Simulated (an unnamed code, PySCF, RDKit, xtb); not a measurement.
# Which structure has the formula CH6Si2Te?, part 3 of 3

Given the formula CH6Si2Te and nothing else, which arrangement of the atoms is the most stable in the gas at 298.15 K, and what are its properties?

xtb, the unnamed code and PySCF; isolated molecules.

### 15 Density, orbitals and dipole (PBE0/def2-TZVPD)

Input file input.yaml:

```yaml
crystal:
  periodic: [false, false, false]
  atoms:
    - {symbol: C, position_ang: [0.531618, -0.090514, -1.359593]}
    - {symbol: Si, position_ang: [0.734580, 1.685285, -0.727743]}
    - {symbol: Si, position_ang: [1.463089, -0.986547, 0.027238]}
    - {symbol: Te, position_ang: [2.537026, 1.109513, 0.952104]}
    - {symbol: H, position_ang: [-0.509273, -0.418293, -1.515132]}
    - {symbol: H, position_ang: [1.077980, -0.210321, -2.310830]}
    - {symbol: H, position_ang: [-0.506050, 2.199844, -0.074060]}
    - {symbol: H, position_ang: [1.174108, 2.675463, -1.756767]}
    - {symbol: H, position_ang: [0.538173, -1.629641, 1.008146]}
    - {symbol: H, position_ang: [2.451327, -2.008295, -0.433138]}
basis:
  gaussian:
    orbitals: def2-TZVPD
magnetization:
  spin_polarized: false
hamiltonian:
  xc: {name: PBE0}
output:
  forces: true
  orbitals: {seedname: orbitals}
```

The run is started by

```sh
$ dft run input.yaml --threads 2 --pin off --max-ram 4350MiB --events-out events.jsonl --progress --plain --runs-dir runs
```

What it wrote (excerpt; [...] marks lines left out):

```text
Warning: RAYON_NUM_THREADS=2 ignored (pool sized by the plan → 2); use --threads N
Functional definition: PBE0
  name "PBE0"
[...]
1549 factors; their error is unknown
[...]
mean field -24177.97949349 eV, -888.5243579627 hartree, gradient 2.6e-5 eV, S^2 0.000000; 0 other end points of the search recorded, 0 dependent functions left out
[...]
reference -24177.97953350 eV, -888.5243594331 hartree; 32, 32 occupied and 204, 204 virtual orbitals, 1549 factors
[...]
Atom 5 at     1.077980    -0.210321    -2.310830 Å, force    -0.147329     0.038367     0.278030 eV/Å
Atom 6 at    -0.506050     2.199844    -0.074060 Å, force     0.113595    -0.036837    -0.053112 eV/Å
Atom 7 at     1.174108     2.675463    -1.756767 Å, force    -0.036462    -0.085613     0.094221 eV/Å
Atom 8 at     0.538173    -1.629641     1.008146 Å, force     0.088543     0.054472    -0.079095 eV/Å
Atom 9 at     2.451327    -2.008295    -0.433138 Å, force    -0.085035     0.091520     0.044002 eV/Å
Dipole moment:    -0.204660    -0.131519    -0.267849 e Å
```

Wall time 11 s (2 threads of Intel Xeon at 2.70GHz, shared host); peak memory 0.77 GiB.

### 16 Frequencies after a tight-binding relaxation (GFN2-xTB)

Input file start.xyz:

```xyz
10
c081a
C      0.531618    -0.090514    -1.359593
Si     0.734580     1.685285    -0.727743
Si     1.463089    -0.986547     0.027238
Te     2.537026     1.109513     0.952104
H     -0.509273    -0.418293    -1.515132
H      1.077980    -0.210321    -2.310830
H     -0.506050     2.199844    -0.074060
H      1.174108     2.675463    -1.756767
H      0.538173    -1.629641     1.008146
H      2.451327    -2.008295    -0.433138
```

The run is started by

```sh
$ xtb start.xyz --gfn 2 --ohess tight
```

What it wrote (excerpt; [...] marks lines left out):

```text
[...]
         ::                     SUMMARY                     ::
         :::::::::::::::::::::::::::::::::::::::::::::::::::::
         :: total energy             -11.748550917204 Eh    ::
         :: gradient norm              0.000320660169 Eh/a0 ::
         :: HOMO-LUMO gap              3.659320257245 eV    ::
         ::.................................................::
         :: SCC energy               -11.852687843466 Eh    ::
         :: -> isotropic ES            0.021988234128 Eh    ::
         :: -> anisotropic ES         -0.001270337370 Eh    ::
         :: -> anisotropic XC          0.002278655580 Eh    ::
         :: -> dispersion             -0.008929199364 Eh    ::
         :: repulsion energy           0.104136926263 Eh    ::
         :: add. restraining           0.000000000000 Eh    ::
         :: total charge              -0.000000000000 e     ::
         :::::::::::::::::::::::::::::::::::::::::::::::::::::
[...]
          | TOTAL ENERGY              -11.748550917199 Eh   |
          | TOTAL ENTHALPY            -11.680913874706 Eh   |
          | TOTAL FREE ENERGY         -11.719944732106 Eh   |
          | GRADIENT NORM               0.000320716460 Eh/α |
[...]
```

### 17 Electronic excitations (TD-PBE0/def2-SVPD)

An in-house driver calls PySCF's response routines at TD-PBE0/def2-SVPD; it has no typed input.

What it wrote:

```text
coarse grid: 40864 points
cycle   1  E = -885.9954717303  dE = -2.573e+01  |g| = 2.993e+00  |ddm| = 1.179e+01
cycle   2  E = -880.6699703355  dE =  5.326e+00  |g| = 3.830e+00  |ddm| = 4.675e+01
cycle   3  E = -887.6833935956  dE = -7.013e+00  |g| = 1.141e+00  |ddm| = 4.616e+01
cycle   4  E = -888.1513752458  dE = -4.680e-01  |g| = 6.435e-01  |ddm| = 2.913e+00
cycle   5  E = -888.2550636608  dE = -1.037e-01  |g| = 2.478e-01  |ddm| = 9.428e-01
cycle   6  E = -888.2732120000  dE = -1.815e-02  |g| = 3.367e-02  |ddm| = 3.601e-01
cycle   7  E = -888.2734645148  dE = -2.525e-04  |g| = 1.873e-02  |ddm| = 8.301e-02
cycle   8  E = -888.2736026249  dE = -1.381e-04  |g| = 1.907e-03  |ddm| = 3.628e-02
cycle   9  E = -888.2736038857  dE = -1.261e-06  |g| = 5.738e-04  |ddm| = 5.100e-03
final grid: 81336 points
cycle  10  E = -888.2736028405  dE =  5.041e-09  |g| = 6.518e-04  |ddm| = 4.927e-03
cycle  11  E = -888.2736027279  dE =  1.125e-07  |g| = 8.444e-04  |ddm| = 3.021e-03
cycle  12  E = -888.2736030114  dE = -2.834e-07  |g| = 9.920e-05  |ddm| = 1.701e-03
cycle  13  E = -888.2736030147  dE = -3.385e-09  |g| = 9.142e-06  |ddm| = 1.686e-04
cycle  14  E = -888.2736030148  dE = -2.706e-11  |g| = 2.941e-06  |ddm| = 1.784e-05
converged SCF energy = -888.2736030148

Static polarisability (au): isotropic 107.777, principal 88.026 115.844 119.462

Singlet excitations
state   eV       nm        f      main configurations
  1   3.9406    314.6   0.00006   H->L 0.99
  2   4.4088    281.2   0.01195   H->L+1 0.99
  3   5.3151    233.3   0.02390   H->L+2 0.96
  4   5.6252    220.4   0.03231   H->L+3 0.82, H-2->L 0.15
  5   5.7500    215.6   0.00981   H-1->L 0.87, H-2->L+1 0.09
  6   6.0517    204.9   0.00194   H-1->L+1 0.76, H-2->L 0.20
  7   6.0851    203.8   0.05596   H-2->L+1 0.85
  8   6.1555    201.4   0.00625   H->L+4 0.94

Triplet excitations (Tamm-Dancoff, eV): 3.5815 4.1210 4.9316
```

The roots found:

```
excited state  energy (eV)  strength
            1        3.941    0.0001
            2        4.409    0.0120
            3        5.315    0.0239
            4        5.625    0.0323
            5        5.750    0.0098
            6        6.052    0.0019
            7        6.085    0.0560
            8        6.155    0.0063
```

### 18 The cation at the same geometry (PBE0/def2-TZVPD)

input.yaml, as its differences from that of step 15:

```diff
@@ -14,10 +14,5 @@
 basis:
-  gaussian:
-    orbitals: def2-TZVPD
-magnetization:
-  spin_polarized: false
-hamiltonian:
-  xc: {name: PBE0}
-output:
-  forces: true
-  orbitals: {seedname: orbitals}
+  gaussian: {orbitals: def2-TZVPD}
+total_charge: 1
+magnetization: {spin_polarized: true, initial_magnetization: 1}
+hamiltonian: {xc: {name: PBE0}}
```

The run is started by

```sh
$ dft run input.yaml --threads 2 --pin off --max-ram 4350MiB --events-out events.jsonl --progress --plain --runs-dir runs
```

What it wrote (excerpt; [...] marks lines left out):

```text
Warning: RAYON_NUM_THREADS=2 ignored (pool sized by the plan → 2); use --threads N
[... 2 set-up lines as earlier in the session ...]
[...]
1549 factors; their error is unknown
[...]
mean field -24169.76773370 eV, -888.2225813566 hartree, gradient 3.6e-5 eV, S^2 0.755001; 0 other end points of the search recorded, 0 dependent functions left out
reference -24169.76777093 eV, -888.2225827247 hartree; 32, 31 occupied and 204, 205 virtual orbitals, 1549 factors
Total energy: -24169.76777093 eV, -888.2225827247 hartree
```

It took 15 s on 2 threads of Intel Xeon at 2.70GHz, shared host; peak memory 0.94 GiB.

Difference from the parent: 8.21 eV.

### 19 The anion at the same geometry (PBE0/def2-TZVPD)

input.yaml, as its differences from that of step 18:

```diff
@@ -15,4 +15,5 @@
   gaussian: {orbitals: def2-TZVPD}
-total_charge: 1
+total_charge: -1
 magnetization: {spin_polarized: true, initial_magnetization: 1}
 hamiltonian: {xc: {name: PBE0}}
+scf: {lower_state_search: "off"}
```

The run is started by

```sh
$ dft run input.yaml --threads 2 --pin off --max-ram 4350MiB --events-out events.jsonl --progress --plain --runs-dir runs
```

What it wrote (excerpt; [...] marks lines left out):

```text
Warning: RAYON_NUM_THREADS=2 ignored (pool sized by the plan → 2); use --threads N
[... 2 set-up lines as earlier in the session ...]
[...]
1549 factors; their error is unknown
[...]
mean field -24177.70274279 eV, -888.5141875622 hartree, gradient 2.4e-6 eV, S^2 0.751957; 0 other end points of the search recorded, 0 dependent functions left out
reference -24177.70279389 eV, -888.5141894400 hartree; 33, 32 occupied and 203, 204 virtual orbitals, 1549 factors
Total energy: -24177.70279389 eV, -888.5141894400 hartree
Checks for a lower state left out: stability, starts, cluster_reference, orbital_swaps, neighbouring_geometries, increment
```

It took 26 s on 2 threads of Intel Xeon at 2.70GHz, shared host; peak memory 0.96 GiB.

Parent less the species with the added electron: -0.28 eV. The extra electron isn't bound at this geometry, so the number measures the basis, not the molecule.

### 20 The triplet at the same geometry (PBE0/def2-TZVPD)

input.yaml, as its differences from that of step 19:

```diff
@@ -14,6 +14,8 @@
 basis:
-  gaussian: {orbitals: def2-TZVPD}
-total_charge: -1
-magnetization: {spin_polarized: true, initial_magnetization: 1}
-hamiltonian: {xc: {name: PBE0}}
-scf: {lower_state_search: "off"}
+  gaussian:
+    orbitals: def2-TZVPD
+magnetization:
+  spin_polarized: true
+  initial_magnetization: 2
+hamiltonian:
+  xc: pbe0
```

The run is started by

```sh
$ dft run input.yaml --threads 2 --pin off --max-ram 4350MiB --events-out events.jsonl --progress --plain --runs-dir runs
```

What it wrote (excerpt; [...] marks lines left out):

```text
Warning: RAYON_NUM_THREADS=2 ignored (pool sized by the plan → 2); use --threads N
[... 2 set-up lines as earlier in the session ...]
[...]
1549 factors; their error is unknown
[...]
mean field -24174.29834017 eV, -888.3890780734 hartree, gradient 7.9e-6 eV, S^2 2.004846; 7 other end points of the search recorded, 0 dependent functions left out
reference -24174.29840987 eV, -888.3890806346 hartree; 33, 31 occupied and 203, 205 virtual orbitals, 1549 factors
Total energy: -24174.29840987 eV, -888.3890806346 hartree
```

It took 37 s on 2 threads of Intel Xeon at 2.70GHz, shared host; peak memory 0.96 GiB.

It lies 3.68 eV above the singlet.

### 21 What came out

What follows sums up all 3 parts.

```
                                                     quantity                                                                                value
                                       lowest structure found                                                     C1[SiH2][Te][SiH2]1, singlet, Cs
                                                next finalist                              C[Si@@H]1[SiH2][Te]1, singlet, 8.4 kcal/mol higher in G
                    share at equilibrium, among the finalists                                                                              100.0 %
                                                       funnel  99 starts, 90 minima at GFN2-xTB, 17 screening runs, 3 rescued, 4 relaxed, 3 ranked
harmonic wavenumbers, lowest and highest (r2SCAN-D4/def2-SVP)                                                                     57 and 3136 cm⁻¹
                          rotational constants, same geometry                                                        0.1156, 0.05952, 0.04097 cm⁻¹
                              dipole moment (PBE0/def2-TZVPD)                                                                               1.74 D
                                HOMO energy (PBE0/def2-TZVPD)                                                                             -6.37 eV
                                LUMO energy (PBE0/def2-TZVPD)                                                                             -1.03 eV
                              HOMO–LUMO gap (PBE0/def2-TZVPD)                                                                              5.34 eV
                        lowest excitation (TD-PBE0/def2-SVPD)                                                                  3.94 eV (f = 0.000)
                 strongest of the states computed, same level                                                                  6.09 eV (f = 0.056)
          lowest triplet excitation, same level, Tamm-Dancoff                                                                              3.58 eV
                                   vertical ionisation energy                                                                              8.21 eV
                                   vertical electron affinity                                   -0.28 eV (unbound: the value depends on the basis)
                                vertical triplet less singlet                                                                             +3.68 eV
```

What this shows: `C1[SiH2][Te][SiH2]1` comes out lowest. The margin of 8.4 kcal/mol over the next finalist is beyond the usual error of the last level; it says nothing of structures that weren't ranked. GFN2-xTB, HF/STO-3G, r2SCAN-D4/def2-SVP, r2SCAN-D4/def2-SVP, relaxed, HF/def2-SVP and MP2/def2-SVP already put its bonding pattern lowest among the structures in one piece. Spin-orbit coupling, which matters for elements this heavy, is left out. Lowest found is not proven lowest: the search is finite, and each finalist counts with one conformer. Patterns outside the rules of the enumeration were met only by chance.
